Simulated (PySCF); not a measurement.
# C2H8GeO2: NMR shifts at several levels of theory

How much do the NMR shifts of C2H8GeO2 (`C[O][GeH2][O]C`) depend on the level of theory, and what does each level cost?

Computed with PySCF 2.14.0, with density-fitted response routines of our own, on a single molecule in the gas phase. Atoms are numbered from 0 throughout.

### 1 Starting geometry

13 atoms, charge 0, multiplicity 1; geometry from: GFN2-xTB. The atoms were then displaced at random by about 0.01 Å, so the start is not that level's minimum.

Bonds of the start (Å): C0–O1 1.38, O1–Ge2 1.74, Ge2–O3 1.80, O3–C4 1.39, C0–H5 1.10, C0–H6 1.10, C0–H7 1.09, Ge2–H8 1.52, Ge2–H9 1.49, C4–H10 1.10, C4–H11 1.09, C4–H12 1.11.

### 2 Relaxing the molecule at PBE0-D3(BJ)/def2-SVP

The job: settings as JSON, then the geometry in Å.

```
{"job": {"xc": "PBE0", "basis": "def2-SVP", "d3": "d3bj", "grid": 1, "shake": 0.01, "kind": "geom"}, "charge": 0, "multiplicity": 1}
C     -1.953200     0.581520    -0.887160
O     -1.260810    -0.613010    -0.875620
Ge    -0.160200    -1.170340     0.350680
O      1.210450    -0.027800     0.572660
C      2.091930     0.410290    -0.410490
H     -1.331170     1.471380    -0.697340
H     -2.399910     0.706440    -1.886590
H     -2.760930     0.603820    -0.155550
H     -0.679540    -1.147630     1.776160
H      0.243810    -2.474500    -0.256750
H      2.632840     1.252860     0.043100
H      2.809160    -0.371220    -0.655480
H      1.563380     0.761340    -1.320910
```

The run is started by

```
OMP_NUM_THREADS=1 python probes_run.py task.json out
```

One launch serves the whole session: the jobs run in the order shown.

The program printed:

```text
step   0  E = -2307.52950332  max force = 0.021304
step   1  E = -2307.53430990  max force = 0.004293
step   2  E = -2307.53480041  max force = 0.001608
step   3  E = -2307.53499369  max force = 0.002128
step   4  E = -2307.53503508  max force = 0.001010
step   5  E = -2307.53506562  max force = 0.000558
step   6  E = -2307.53508700  max force = 0.001361
step   7  E = -2307.53511336  max force = 0.001933
step   8  E = -2307.53514259  max force = 0.001811
step   9  E = -2307.53516742  max force = 0.000799
step  10  E = -2307.53517234  max force = 0.000171
optimisation converged
```

It took 66 s on 1 thread of Arm Neoverse V2, shared host; peak memory 0.53 GiB.

Along the way:

| step | energy from step 0 (eV) | largest force component (eV/Å) |
| --- | --- | --- |
| 0 | 0.0000 | 1.0955 |
| 1 | -0.1308 | 0.2208 |
| 2 | -0.1441 | 0.0827 |
| 3 | -0.1494 | 0.1094 |
| 4 | -0.1505 | 0.0519 |
| 5 | -0.1514 | 0.0287 |
| 6 | -0.1519 | 0.0700 |
| 7 | -0.1527 | 0.0994 |
| 8 | -0.1535 | 0.0931 |
| 9 | -0.1541 | 0.0411 |
| 10 | -0.1543 | 0.0088 |

Distances of close pairs at the start and the end, largest changes first:

| bond | before (Å) | after (Å) | change (Å) |
| --- | --- | --- | --- |
| Ge2–H9 | 1.494 | 1.534 | +0.040 |
| O1–Ge2 | 1.739 | 1.775 | +0.035 |
| Ge2–O3 | 1.798 | 1.775 | -0.023 |
| C0–O1 | 1.381 | 1.401 | +0.021 |
| C4–H11 | 1.089 | 1.107 | +0.019 |
| C0–H7 | 1.090 | 1.107 | +0.017 |
| Ge2–H8 | 1.517 | 1.534 | +0.017 |
| O3–C4 | 1.391 | 1.402 | +0.011 |

The end geometry stands in the next job.

| at the end point | value |
| --- | --- |
| rotational constants (GHz, main isotopes) | 4.558, 2.467, 1.833 |
| dipole moment (D) | 0.09 |

### 3 Shielding tensors: PBE0/pcSseg-1

The job: settings as JSON, then the geometry in Å.

```
{"job": {"kind": "nmr", "xc": "PBE0", "basis": "pcSseg-1", "pop": false}, "charge": 0, "multiplicity": 1}
C     -1.910197     0.680581    -0.906256
O     -1.176926    -0.503723    -1.060480
Ge    -0.195616    -1.127918     0.280332
O      1.102222     0.027175     0.642431
C      2.085337     0.308162    -0.316607
H     -1.258615     1.565624    -0.785131
H     -2.524750     0.831979    -1.807666
H     -2.594338     0.646528    -0.036002
H     -1.016965    -1.189088     1.574927
H      0.378005    -2.446592    -0.254656
H      2.806815     1.016982     0.119438
H      2.646562    -0.595359    -0.624430
H      1.664021     0.768642    -1.229211
```

Level: GIAO PBE0/pcSseg-1 NMR shielding, non-relativistic, gas phase.

The program printed:

```text
coarse grid: 47912 points
cycle   1  E = -2307.5272393985  dE = -2.554e-01  |g| = 1.251e+00  |ddm| = 3.152e+00
cycle   2  E = -2307.1698566397  dE =  3.574e-01  |g| = 1.855e+00  |ddm| = 2.023e+00
cycle   3  E = -2307.7114406366  dE = -5.416e-01  |g| = 2.161e-01  |ddm| = 1.487e+00
cycle   4  E = -2307.7189109094  dE = -7.470e-03  |g| = 7.005e-02  |ddm| = 1.569e-01
cycle   5  E = -2307.7193756510  dE = -4.647e-04  |g| = 9.475e-03  |ddm| = 4.481e-02
cycle   6  E = -2307.7193892141  dE = -1.356e-05  |g| = 2.066e-03  |ddm| = 8.836e-03
cycle   7  E = -2307.7193900790  dE = -8.649e-07  |g| = 6.422e-04  |ddm| = 1.756e-03
final grid: 100848 points
cycle   8  E = -2307.7193791166  dE = -2.198e-08  |g| = 6.897e-04  |ddm| = 1.315e-03
cycle   9  E = -2307.7193790890  dE =  2.762e-08  |g| = 7.693e-04  |ddm| = 9.925e-04
cycle  10  E = -2307.7193792320  dE = -1.430e-07  |g| = 4.342e-05  |ddm| = 5.308e-04
cycle  11  E = -2307.7193792322  dE = -2.556e-10  |g| = 1.220e-05  |ddm| = 3.262e-05
converged SCF energy = -2307.7193792322

GIAO shielding tensors (ppm)
atom      isotropic    diamagn.    paramagn.     s11        s22        s33       span
  0 C      129.202     243.466    -114.264     99.615    105.035    182.958     83.343
  1 O      306.889     400.994     -94.105    234.514    331.259    354.893    120.379
  2 Ge    1316.006    2757.699   -1441.693   1266.967   1289.135   1391.918    124.951
  3 O      306.695     401.566     -94.870    233.572    331.090    355.424    121.852
  4 C      129.491     242.497    -113.006     99.728    105.646    183.099     83.371
  5 H       27.487      30.502      -3.016     22.539     25.752     34.169     11.631
  6 H       27.434      27.696      -0.263     23.244     24.799     34.258     11.015
  7 H       27.793      29.041      -1.247     23.820     25.107     34.454     10.635
  8 H       26.205      28.942      -2.737     19.939     21.409     37.267     17.328
  9 H       26.189      28.618      -2.430     19.925     21.374     37.268     17.344
 10 H       27.445      27.922      -0.477     23.274     24.810     34.252     10.978
 11 H       27.783      28.381      -0.598     23.762     25.098     34.491     10.729
 12 H       27.494      29.959      -2.466     22.499     25.829     34.154     11.655
```

Run time: 11 s. Hardware: 1 thread of Arm Neoverse V2, shared host; peak memory 0.82 GiB.

Shifts follow as δ = σ(reference) − σ, with reference shieldings (ppm) from runs at the same level and on the same kind of geometry: ¹H TMS 31.27, ¹³C TMS 184.4, ¹⁷O H2O 334.6, ⁷³Ge GeMe4 1330. The references are single molecules in the gas phase, so shifts against H2O, NH3, PH3, H3PO4 or CFCl3 are not on the usual liquid scales and can be off by tens of ppm. Atoms listed in one row are averaged.

| atoms | environment | σ (ppm) | δ (ppm) |
| --- | --- | --- | --- |
| C0, C4 | methyl carbon bonded to O | 129.3 | 55.1 |
| H8, H9 | hydrogen on a germanium bonded to 2 O | 26.20 | 5.07 |
| H5, H6, H7, H10, H11, H12 | hydrogen on a methyl carbon bonded to O | 27.57 | 3.69 |
| O1, O3 | oxygen bonded to C, Ge | 306.8 | 27.8 |
| Ge2 | germanium bonded to 2 O, 2 H | 1316 | 14 |

### 4 Shielding tensors: mPW1PW91/pcSseg-1

Settings changed since step 3:

```diff
@@ -1,2 +1,2 @@
-{"job": {"kind": "nmr", "xc": "PBE0", "basis": "pcSseg-1", "pop": false}, "charge": 0, "multiplicity": 1}
+{"job": {"kind": "nmr", "xc": "mPW1PW91", "basis": "pcSseg-1", "pop": false}, "charge": 0, "multiplicity": 1}
 C     -1.910197     0.680581    -0.906256
```

Level: GIAO mPW1PW91/pcSseg-1 NMR shielding, non-relativistic, gas phase.

The program printed:

```text
coarse grid: 47912 points
cycle   1  E = -2308.1580512225  dE = -2.510e-01  |g| = 1.258e+00  |ddm| = 3.151e+00
cycle   2  E = -2307.7863455089  dE =  3.717e-01  |g| = 1.880e+00  |ddm| = 2.047e+00
cycle   3  E = -2308.3471944277  dE = -5.608e-01  |g| = 2.132e-01  |ddm| = 1.506e+00
cycle   4  E = -2308.3544580417  dE = -7.264e-03  |g| = 7.076e-02  |ddm| = 1.543e-01
cycle   5  E = -2308.3549275805  dE = -4.695e-04  |g| = 9.529e-03  |ddm| = 4.483e-02
cycle   6  E = -2308.3549411670  dE = -1.359e-05  |g| = 2.039e-03  |ddm| = 8.853e-03
cycle   7  E = -2308.3549420013  dE = -8.343e-07  |g| = 6.519e-04  |ddm| = 1.758e-03
final grid: 100848 points
cycle   8  E = -2308.3549178144  dE = -2.741e-08  |g| = 7.148e-04  |ddm| = 1.373e-03
cycle   9  E = -2308.3549177861  dE =  2.827e-08  |g| = 7.933e-04  |ddm| = 1.028e-03
cycle  10  E = -2308.3549179387  dE = -1.526e-07  |g| = 3.923e-05  |ddm| = 5.462e-04
cycle  11  E = -2308.3549179389  dE = -1.937e-10  |g| = 1.248e-05  |ddm| = 2.963e-05
converged SCF energy = -2308.3549179389

GIAO shielding tensors (ppm)
atom      isotropic    diamagn.    paramagn.     s11        s22        s33       span
  0 C      128.270     243.416    -115.146     98.962    104.202    181.645     82.683
  1 O      305.876     401.208     -95.332    234.113    330.331    353.182    119.069
  2 Ge    1311.679    2757.893   -1446.214   1262.735   1286.132   1386.172    123.437
  3 O      305.669     401.816     -96.148    233.166    330.154    353.686    120.520
  4 C      128.552     242.431    -113.879     99.062    104.811    181.781     82.719
  5 H       27.552      30.573      -3.021     22.630     25.830     34.196     11.566
  6 H       27.506      27.718      -0.212     23.329     24.880     34.310     10.981
  7 H       27.853      29.095      -1.242     23.885     25.181     34.493     10.608
  8 H       26.268      29.012      -2.744     20.013     21.470     37.321     17.308
  9 H       26.252      28.686      -2.433     19.998     21.436     37.323     17.324
 10 H       27.518      27.953      -0.436     23.359     24.891     34.303     10.944
 11 H       27.843      28.428      -0.584     23.830     25.171     34.529     10.698
 12 H       27.558      30.023      -2.465     22.588     25.906     34.180     11.591
```

Wall time 11 s (1 thread of Arm Neoverse V2, shared host); peak memory 0.82 GiB.

In short: δ C0 55.1, O1 27.5, Ge2 13, H8 5.06, H5 3.68 ppm (means over like atoms).

### 5 Nuclear shieldings: WP04/pcSseg-1

Settings changed since step 4:

```diff
@@ -1,2 +1,2 @@
-{"job": {"kind": "nmr", "xc": "mPW1PW91", "basis": "pcSseg-1", "pop": false}, "charge": 0, "multiplicity": 1}
+{"job": {"kind": "nmr", "xc": "WP04", "basis": "pcSseg-1", "pop": false}, "charge": 0, "multiplicity": 1}
 C     -1.910197     0.680581    -0.906256
```

Level: GIAO WP04/pcSseg-1 NMR shielding, non-relativistic, gas phase.

The program printed:

```text
coarse grid: 47912 points
cycle   1  E = -2324.1908436793  dE = -1.812e-01  |g| = 1.420e+00  |ddm| = 3.181e+00
cycle   2  E = -2322.9039358165  dE =  1.287e+00  |g| = 2.832e+00  |ddm| = 3.629e+00
cycle   3  E = -2324.5215350512  dE = -1.618e+00  |g| = 1.812e-01  |ddm| = 3.106e+00
cycle   4  E = -2324.5286929447  dE = -7.158e-03  |g| = 5.794e-02  |ddm| = 1.962e-01
cycle   5  E = -2324.5293388782  dE = -6.459e-04  |g| = 2.448e-02  |ddm| = 4.947e-02
cycle   6  E = -2324.5294829634  dE = -1.441e-04  |g| = 3.008e-03  |ddm| = 1.819e-02
cycle   7  E = -2324.5294844919  dE = -1.529e-06  |g| = 8.364e-04  |ddm| = 2.591e-03
final grid: 100848 points
cycle   8  E = -2324.5294648164  dE = -1.373e-07  |g| = 9.946e-04  |ddm| = 2.244e-03
cycle   9  E = -2324.5294647750  dE =  4.133e-08  |g| = 1.192e-03  |ddm| = 1.293e-03
cycle  10  E = -2324.5294649035  dE = -1.285e-07  |g| = 1.091e-04  |ddm| = 7.100e-04
cycle  11  E = -2324.5294649054  dE = -1.944e-09  |g| = 1.738e-05  |ddm| = 7.234e-05
cycle  12  E = -2324.5294649055  dE = -6.094e-11  |g| = 3.044e-06  |ddm| = 1.400e-05
converged SCF energy = -2324.5294649055

GIAO shielding tensors (ppm)
atom      isotropic    diamagn.    paramagn.     s11        s22        s33       span
  0 C      115.754     243.596    -127.841     87.667     91.560    168.037     80.370
  1 O      286.434     403.943    -117.509    222.224    309.580    327.498    105.274
  2 Ge    1315.833    2762.902   -1447.070   1274.813   1298.549   1374.135     99.322
  3 O      286.184     404.898    -118.714    221.382    309.355    327.815    106.433
  4 C      115.984     242.718    -126.734     87.674     92.121    168.157     80.483
  5 H       27.973      31.553      -3.580     23.355     26.351     34.214     10.859
  6 H       27.982      27.638       0.343     24.101     25.440     34.404     10.303
  7 H       28.241      29.508      -1.267     24.477     25.680     34.566     10.089
  8 H       27.029      29.993      -2.964     20.944     22.279     37.864     16.920
  9 H       27.013      29.566      -2.553     20.927     22.249     37.865     16.939
 10 H       27.992      28.114      -0.122     24.130     25.447     34.399     10.269
 11 H       28.230      28.685      -0.455     24.436     25.663     34.592     10.156
 12 H       27.976      30.918      -2.942     23.310     26.420     34.197     10.887
```

It took 12 s on 1 thread of Arm Neoverse V2, shared host; peak memory 0.82 GiB.

Key values: δ C0 56.6, O1 31.2, Ge2 -40, H8 4.54, H5 3.50 ppm (means over like atoms).

### 6 Nuclear shieldings: B97-2/pcSseg-1

Settings changed since step 5:

```diff
@@ -1,2 +1,2 @@
-{"job": {"kind": "nmr", "xc": "WP04", "basis": "pcSseg-1", "pop": false}, "charge": 0, "multiplicity": 1}
+{"job": {"kind": "nmr", "xc": "B97-2", "basis": "pcSseg-1", "pop": false}, "charge": 0, "multiplicity": 1}
 C     -1.910197     0.680581    -0.906256
```

Method: GIAO B97-2/pcSseg-1 NMR shielding, non-relativistic, gas phase.

The program printed:

```text
coarse grid: 47912 points
cycle   1  E = -2308.5097311224  dE = -2.589e-01  |g| = 1.209e+00  |ddm| = 3.150e+00
cycle   2  E = -2308.0832399173  dE =  4.265e-01  |g| = 1.911e+00  |ddm| = 2.163e+00
cycle   3  E = -2308.6980713516  dE = -6.148e-01  |g| = 1.963e-01  |ddm| = 1.625e+00
cycle   4  E = -2308.7044031869  dE = -6.332e-03  |g| = 7.261e-02  |ddm| = 1.526e-01
cycle   5  E = -2308.7048950660  dE = -4.919e-04  |g| = 1.019e-02  |ddm| = 4.548e-02
cycle   6  E = -2308.7049099124  dE = -1.485e-05  |g| = 1.958e-03  |ddm| = 9.126e-03
cycle   7  E = -2308.7049106223  dE = -7.098e-07  |g| = 7.199e-04  |ddm| = 1.751e-03
final grid: 100848 points
cycle   8  E = -2308.7048921403  dE = -2.088e-08  |g| = 7.855e-04  |ddm| = 1.480e-03
cycle   9  E = -2308.7048920939  dE =  4.637e-08  |g| = 8.999e-04  |ddm| = 1.153e-03
cycle  10  E = -2308.7048922914  dE = -1.975e-07  |g| = 3.999e-05  |ddm| = 6.193e-04
cycle  11  E = -2308.7048922916  dE = -1.464e-10  |g| = 1.103e-05  |ddm| = 2.721e-05
converged SCF energy = -2308.7048922916

GIAO shielding tensors (ppm)
atom      isotropic    diamagn.    paramagn.     s11        s22        s33       span
  0 C      128.632     243.273    -114.640     99.709    104.742    181.446     81.738
  1 O      303.012     401.304     -98.291    232.962    327.300    348.775    115.813
  2 Ge    1318.405    2758.650   -1440.245   1270.032   1293.806   1391.377    121.345
  3 O      302.808     401.953     -99.146    232.045    327.121    349.257    117.212
  4 C      128.906     242.318    -113.411     99.795    105.342    181.582     81.786
  5 H       27.604      30.713      -3.109     22.710     25.877     34.223     11.513
  6 H       27.570      27.747      -0.177     23.435     24.952     34.322     10.887
  7 H       27.901      29.158      -1.256     23.964     25.229     34.512     10.548
  8 H       26.359      29.147      -2.789     20.133     21.589     37.353     17.220
  9 H       26.342      28.805      -2.463     20.118     21.554     37.354     17.236
 10 H       27.581      28.012      -0.431     23.466     24.963     34.316     10.850
 11 H       27.892      28.471      -0.580     23.908     25.220     34.547     10.639
 12 H       27.609      30.155      -2.545     22.669     25.951     34.208     11.538
```

Run time: 11 s. Hardware: 1 thread of Arm Neoverse V2, shared host; peak memory 0.82 GiB.

This run: δ C0 54.9, O1 28.7, Ge2 3, H8 5.02, H5 3.68 ppm (means over like atoms).

### 7 Nuclear shieldings: BHandHLYP/pcSseg-1

Settings changed since step 6:

```diff
@@ -1,2 +1,2 @@
-{"job": {"kind": "nmr", "xc": "B97-2", "basis": "pcSseg-1", "pop": false}, "charge": 0, "multiplicity": 1}
+{"job": {"kind": "nmr", "xc": "BHandHLYP", "basis": "pcSseg-1", "pop": false}, "charge": 0, "multiplicity": 1}
 C     -1.910197     0.680581    -0.906256
```

Method: GIAO BHandHLYP/pcSseg-1 NMR shielding, non-relativistic, gas phase.

The program printed:

```text
coarse grid: 47912 points
cycle   1  E = -2307.9271462487  dE = -2.691e-01  |g| = 1.101e+00  |ddm| = 3.109e+00
cycle   2  E = -2307.8444842308  dE =  8.266e-02  |g| = 1.274e+00  |ddm| = 1.345e+00
cycle   3  E = -2308.0860955625  dE = -2.416e-01  |g| = 1.025e-01  |ddm| = 8.372e-01
cycle   4  E = -2308.0877146141  dE = -1.619e-03  |g| = 4.013e-02  |ddm| = 7.441e-02
cycle   5  E = -2308.0878837581  dE = -1.691e-04  |g| = 5.060e-03  |ddm| = 2.488e-02
cycle   6  E = -2308.0878877156  dE = -3.957e-06  |g| = 9.755e-04  |ddm| = 4.256e-03
final grid: 100848 points
cycle   7  E = -2308.0878670190  dE = -1.792e-07  |g| = 7.040e-04  |ddm| = 1.367e-03
cycle   8  E = -2308.0878670613  dE = -4.230e-08  |g| = 5.861e-04  |ddm| = 8.689e-04
cycle   9  E = -2308.0878671398  dE = -7.852e-08  |g| = 3.303e-05  |ddm| = 3.727e-04
cycle  10  E = -2308.0878671401  dE = -3.502e-10  |g| = 2.313e-05  |ddm| = 4.901e-05
converged SCF energy = -2308.0878671401

GIAO shielding tensors (ppm)
atom      isotropic    diamagn.    paramagn.     s11        s22        s33       span
  0 C      130.297     241.821    -111.524    102.017    106.920    181.954     79.937
  1 O      320.364     402.273     -81.909    254.238    341.977    364.878    110.640
  2 Ge    1377.437    2756.664   -1379.227   1346.338   1347.581   1438.392     92.054
  3 O      320.208     402.763     -82.555    253.436    341.720    365.468    112.032
  4 C      130.551     240.855    -110.304    102.124    107.452    182.076     79.952
  5 H       27.788      30.512      -2.723     22.848     26.153     34.363     11.515
  6 H       27.655      27.762      -0.108     23.361     25.065     34.538     11.178
  7 H       28.083      29.117      -1.034     24.051     25.478     34.719     10.668
  8 H       26.634      29.085      -2.451     20.403     21.761     37.738     17.334
  9 H       26.621      28.777      -2.156     20.388     21.733     37.742     17.354
 10 H       27.664      27.961      -0.297     23.390     25.072     34.531     11.141
 11 H       28.069      28.482      -0.413     24.000     25.453     34.755     10.754
 12 H       27.796      29.986      -2.190     22.806     26.240     34.344     11.538
```

It took 11 s on 1 thread of Arm Neoverse V2, shared host; peak memory 0.84 GiB.

This run: δ C0 53.6, O1 14.5, Ge2 -4, H8 4.82, H5 3.60 ppm (means over like atoms).

### 8 NMR shieldings: CAM-B3LYP/pcSseg-1

Settings changed since step 7:

```diff
@@ -1,2 +1,2 @@
-{"job": {"kind": "nmr", "xc": "BHandHLYP", "basis": "pcSseg-1", "pop": false}, "charge": 0, "multiplicity": 1}
+{"job": {"kind": "nmr", "xc": "CAM-B3LYP", "basis": "pcSseg-1", "pop": false}, "charge": 0, "multiplicity": 1}
 C     -1.910197     0.680581    -0.906256
```

Method: GIAO CAM-B3LYP/pcSseg-1 NMR shielding, non-relativistic, gas phase.

The program printed:

```text
coarse grid: 47912 points
cycle   1  E = -2308.0785704962  dE = -2.300e-01  |g| = 1.287e+00  |ddm| = 3.117e+00
cycle   2  E = -2307.8978827818  dE =  1.807e-01  |g| = 1.634e+00  |ddm| = 1.633e+00
cycle   3  E = -2308.2777062673  dE = -3.798e-01  |g| = 1.382e-01  |ddm| = 1.047e+00
cycle   4  E = -2308.2805093696  dE = -2.803e-03  |g| = 5.511e-02  |ddm| = 9.708e-02
cycle   5  E = -2308.2808157159  dE = -3.063e-04  |g| = 5.808e-03  |ddm| = 3.078e-02
cycle   6  E = -2308.2808208511  dE = -5.135e-06  |g| = 1.368e-03  |ddm| = 5.245e-03
final grid: 100848 points
cycle   7  E = -2308.2807775094  dE = -2.486e-07  |g| = 1.123e-03  |ddm| = 1.861e-03
cycle   8  E = -2308.2807775645  dE = -5.505e-08  |g| = 1.040e-03  |ddm| = 1.269e-03
cycle   9  E = -2308.2807777983  dE = -2.338e-07  |g| = 8.556e-05  |ddm| = 5.811e-04
cycle  10  E = -2308.2807777996  dE = -1.349e-09  |g| = 2.804e-05  |ddm| = 6.577e-05
cycle  11  E = -2308.2807777999  dE = -2.910e-10  |g| = 1.037e-05  |ddm| = 4.956e-05
converged SCF energy = -2308.2807777999

GIAO shielding tensors (ppm)
atom      isotropic    diamagn.    paramagn.     s11        s22        s33       span
  0 C      127.153     242.157    -115.003     97.189    102.720    181.551     84.362
  1 O      311.439     401.705     -90.266    239.921    334.604    359.793    119.872
  2 Ge    1302.921    2757.144   -1454.223   1257.104   1271.376   1380.284    123.180
  3 O      311.260     402.141     -90.881    239.026    334.382    360.372    121.346
  4 C      127.437     241.207    -113.770     97.309    103.316    181.686     84.377
  5 H       27.534      30.549      -3.015     22.628     25.816     34.159     11.530
  6 H       27.458      27.688      -0.230     23.258     24.900     34.217     10.960
  7 H       27.844      29.068      -1.224     23.907     25.183     34.441     10.534
  8 H       26.309      29.077      -2.768     20.067     21.507     37.353     17.286
  9 H       26.295      28.746      -2.451     20.053     21.475     37.356     17.303
 10 H       27.469      27.915      -0.446     23.288     24.910     34.210     10.922
 11 H       27.832      28.403      -0.571     23.846     25.174     34.477     10.632
 12 H       27.542      30.009      -2.467     22.590     25.892     34.143     11.553
```

It took 16 s on 1 thread of Arm Neoverse V2, shared host; peak memory 0.84 GiB.

This run: δ C0 55.2, O1 27.2, Ge2 11, H8 5.03, H5 3.71 ppm (means over like atoms).

[end of part 1 of 2]
